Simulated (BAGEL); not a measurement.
**UHF/6-311+G(d,p) (density fitting with qzvpp-jkfit) run of CH2NOSi (SMILES O=C=N[SiH2])**

What is the vertical electron affinity of CH2NOSi at UHF/6-311+G** (density fitting with qzvpp-jkfit)? 

Program for the calculation: BAGEL 1.2.2.

1 further run of the same task is left out (it didn't finish). Runs told in other sessions of the task aren't counted.

### 1 The molecule

CH2NOSi: 6 atoms, total charge 0, spin state doublet. SMILES: `O=C=N[SiH2]`. Geometry: relaxed at PBE0-D4/def2-TZVP.

Bond lengths: O1–C2 1.164 Å, C2–N3 1.195 Å, N3–Si4 1.706 Å, Si4–H5 1.486 Å, Si4–H6 1.486 Å. Angles: O1–C2–N3 178.3°, C2–N3–Si4 162.2°, N3–Si4–H5 108.6°, N3–Si4–H6 108.6°, H5–Si4–H6 111.4°.

### 2 The energy at UHF/6-311+G(d,p) (density fitting with qzvpp-jkfit)

The input, input.json:

```json
{ "bagel": [

{
  "title": "molecule",
  "basis": "6-311+gss.json",
  "df_basis": "qzvpp-jkfit",
  "angstrom": true,
  "geometry": [
    { "atom": "O", "xyz": [       1.089700,      -2.025700,       1.610400 ] },
    { "atom": "C", "xyz": [       0.648500,      -1.177800,       0.945400 ] },
    { "atom": "N", "xyz": [       0.216300,      -0.284900,       0.279200 ] },
    { "atom": "Si", "xyz": [      -0.683300,       0.591600,      -0.875300 ] },
    { "atom": "H", "xyz": [       0.261300,       1.214200,      -1.839100 ] },
    { "atom": "H", "xyz": [      -1.490500,       1.618700,      -0.166800 ] }
  ]
},

{
  "title": "uhf",
  "nopen": 1
},

{
  "title": "print",
  "file": "orbitals.molden",
  "orbitals": true
}

]}
```

The basis set 6-311+G** is read from a file made from the Basis Set Exchange's data (not shown).

On the command line:

```console
BAGEL_NUM_THREADS=1 BAGEL input.json > input.out
```

Standard output:

```text
* using 1 threads per process

  ===============================================================
  ===============================================================

  *** Geometry ***

  { "atom" : "O", "xyz" : [      2.059235,     -3.828018,      3.043215 ] },
  { "atom" : "C", "xyz" : [      1.225487,     -2.225719,      1.786547 ] },
  { "atom" : "N", "xyz" : [      0.408748,     -0.538383,      0.527612 ] },
  { "atom" : "Si", "xyz" : [     -1.291250,      1.117962,     -1.654077 ] },
  { "atom" : "H", "xyz" : [      0.493785,      2.294505,     -3.475395 ] },
  { "atom" : "H", "xyz" : [     -2.816637,      3.058900,     -0.315206 ] },

  Number of auxiliary basis functions:      393

  Since a DF basis is specified, we compute 2- and 3-index integrals:
    o Being stored without compression. Storage requirement is 0.037 GB

  Number of basis functions:      108
  Number of electrons      :       37

    * METHOD: MOLECULE                             0.18

  *** Open-shell HF ***

  === Nuclear Repulsion ===
   130.1383133111

      * DIIS with orbital gradients will be used.

  === UHF iteration (6-311+gss.json) ===
      0       -457.01285997          0.05160748           0.11
      1       -457.23492261          0.03372029           0.11
      2       -457.29686586          0.02125132           0.11
      3       -457.33143302          0.00180822           0.11
      4       -457.33240894          0.00083277           0.11
      5       -457.33270538          0.00026235           0.11
      6       -457.33275055          0.00015854           0.11
      7       -457.33276128          0.00007094           0.11
      8       -457.33276873          0.00001672           0.11
      9       -457.33277004          0.00000931           0.11
     10       -457.33277065          0.00000451           0.11
     11       -457.33277088          0.00000204           0.11
     12       -457.33277098          0.00000107           0.11
     13       -457.33277102          0.00000062           0.11
     14       -457.33277103          0.00000042           0.11
     15       -457.33277104          0.00000024           0.11
     16       -457.33277104          0.00000011           0.11
     17       -457.33277104          0.00000006           0.11
     18       -457.33277104          0.00000003           0.11
     19       -457.33277104          0.00000001           0.11
     20       -457.33277104          0.00000001           0.11
    * SCF iteration converged.

    * S^2 (UHF) is 0.7545

    * Permanent dipole moment:
           (    0.490302,    -0.473982,     0.627717) a.u.

    * METHOD: UHF                                  2.49

    * METHOD: PRINT                                0.03

  ===============================================================
```

Wall time 2.9 s (1 thread of Arm Neoverse V1, shared host); peak memory 0.12 GiB.

### 3 The singlet anion, same level

The input, input.json:

```json
{ "bagel" : [

{
  "title" : "molecule",
  "basis" : "6-311+gss.json",
  "df_basis" : "qzvpp-jkfit",
  "angstrom" : true,
  "geometry" : [
    { "atom" : "O", "xyz" : [    1.089700,   -2.025700,    1.610400 ] },
    { "atom" : "C", "xyz" : [    0.648500,   -1.177800,    0.945400 ] },
    { "atom" : "N", "xyz" : [    0.216300,   -0.284900,    0.279200 ] },
    { "atom" : "Si", "xyz" : [   -0.683300,    0.591600,   -0.875300 ] },
    { "atom" : "H", "xyz" : [    0.261300,    1.214200,   -1.839100 ] },
    { "atom" : "H", "xyz" : [   -1.490500,    1.618700,   -0.166800 ] }
  ]
},
{ "title" : "hf", "charge" : -1 },
{ "title" : "print", "file" : "orbitals.molden", "orbitals" : true }

]}
```

The basis set 6-311+G** is read from a file made from the Basis Set Exchange's data (not shown).

On the command line:

```console
BAGEL_NUM_THREADS=1 BAGEL input.json > input.out
```

Standard output:

```text
* using 1 threads per process

  ===============================================================
  ===============================================================

  *** Geometry ***

  { "atom" : "O", "xyz" : [      2.059235,     -3.828018,      3.043215 ] },
  { "atom" : "C", "xyz" : [      1.225487,     -2.225719,      1.786547 ] },
  { "atom" : "N", "xyz" : [      0.408748,     -0.538383,      0.527612 ] },
  { "atom" : "Si", "xyz" : [     -1.291250,      1.117962,     -1.654077 ] },
  { "atom" : "H", "xyz" : [      0.493785,      2.294505,     -3.475395 ] },
  { "atom" : "H", "xyz" : [     -2.816637,      3.058900,     -0.315206 ] },

  Number of auxiliary basis functions:      393

  Since a DF basis is specified, we compute 2- and 3-index integrals:
    o Being stored without compression. Storage requirement is 0.037 GB

  Number of basis functions:      108
  Number of electrons      :       37

    * METHOD: MOLECULE                             0.18

  *** RHF ***

  === Nuclear Repulsion ===
   130.1383133111

      * DIIS with orbital gradients will be used.

  === RHF iteration (6-311+gss.json) ===
      0       -456.97267199          0.02765590           0.06
      1       -457.22155668          0.01836559           0.06
      2       -457.33069324          0.00235622           0.06
      3       -457.33470467          0.00129941           0.06
      4       -457.33565895          0.00032365           0.06
      5       -457.33581175          0.00017993           0.06
      6       -457.33586315          0.00008041           0.06
      7       -457.33588364          0.00002386           0.06
      8       -457.33588490          0.00001065           0.06
      9       -457.33588511          0.00000467           0.06
     10       -457.33588513          0.00000239           0.06
     11       -457.33588514          0.00000101           0.06
     12       -457.33588514          0.00000044           0.06
     13       -457.33588514          0.00000020           0.06
     14       -457.33588514          0.00000006           0.06
     15       -457.33588514          0.00000003           0.06
     16       -457.33588514          0.00000001           0.06
     17       -457.33588514          0.00000001           0.06
    * SCF iteration converged.

    * Permanent dipole moment:
           (   -1.251053,     0.380225,    -1.401517) a.u.

    * METHOD: HF                                   1.19

    * METHOD: PRINT                                0.03

  ===============================================================
```

It took 1.6 s on 1 thread of Arm Neoverse V1, shared host; peak memory 0.12 GiB.

### 4 What came out

At UHF/6-311+G** (density fitting with qzvpp-jkfit):

| quantity | value |
| --- | --- |
| doublet CH2NOSi: total energy | -457.33277 Eh |
| doublet CH2NOSi: dipole moment | 2.36 D |
| doublet CH2NOSi: ⟨S²⟩ | 0.754 |
| singlet anion: total energy | -457.33589 Eh |
| singlet anion: HOMO energy | -1.13 eV |
| singlet anion: LUMO energy | 4.92 eV |
| singlet anion: HOMO–LUMO gap (to an unbound level, set by the basis) | 6.05 eV |
| vertical electron affinity (to the singlet anion) | 0.085 eV |

At fixed nuclei the extra electron is bound by 0.08 eV (2.0 kcal/mol).
